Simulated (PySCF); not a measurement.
# C5H13BSi: the cost of one run

Programs: PySCF 2.14.0, with density-fitted response routines of our own. Each step states its level of theory. These are calculated values for one molecule in the gas phase, unless marked as measured. Atoms count from 0, in the outputs and in this text.

## (1) The molecule as given

20 atoms, charge 0, multiplicity 1; geometry from: GFN2-xTB.

Bonds of the start (Å): C0–C1 1.53, C1–B2 1.58, B2–C3 1.58, C3–C4 1.54, C4–Si5 1.90, Si5–C6 1.91, C6–B2 1.58, C0–H7 1.09, C0–H8 1.09, C0–H9 1.09, C1–H10 1.10, C1–H11 1.10, C3–H12 1.09, C3–H13 1.10, C4–H14 1.09, C4–H15 1.09, Si5–H16 1.47, Si5–H17 1.47, C6–H18 1.09, C6–H19 1.09.

## (2) TDDFT and polarisability: wB97X-D/def2-SVPD

What the job is given:

```
{"job": {"kind": "uv", "xc": "wB97X-D", "basis": "def2-SVPD", "nstates": 8, "ntriplets": 3}, "charge": 0, "multiplicity": 1}
C      2.586296    -0.736248     0.772858
C      1.902977     0.270657    -0.154881
B      0.321546     0.279168    -0.149545
C     -0.568631    -0.776894     0.619384
C     -2.066780    -0.432761     0.511763
Si    -2.270928     0.543536    -1.111087
C     -0.523560     1.298087    -1.013382
H      2.276992    -1.750368     0.530088
H      2.323349    -0.541561     1.810346
H      3.669956    -0.679869     0.681011
H      2.275226     1.272446     0.083911
H      2.244370     0.083295    -1.179002
H     -0.284949    -0.947769     1.661027
H     -0.396958    -1.736344     0.117250
H     -2.349222     0.201971     1.353717
H     -2.683740    -1.328100     0.582460
H     -3.361657     1.523681    -1.067231
H     -2.430759    -0.335477    -2.277086
H     -0.594928     2.236225    -0.457373
H     -0.073751     1.567004    -1.968171
```

With the program's defaults for keys left out, this is: TDDFT wB97X-D/def2-SVPD, vertical, gas phase, core orbitals frozen in the response.

On the command line:

```
$ OMP_NUM_THREADS=1 python probes_run.py task.json out
```

One launch serves the whole session: the jobs run in the order shown.

**Question.** How long does this job take on 1 thread of Intel Xeon at 2.50GHz, shared host, and how much memory does it need?

About 2.4 min, with a peak of 1.1 GiB.
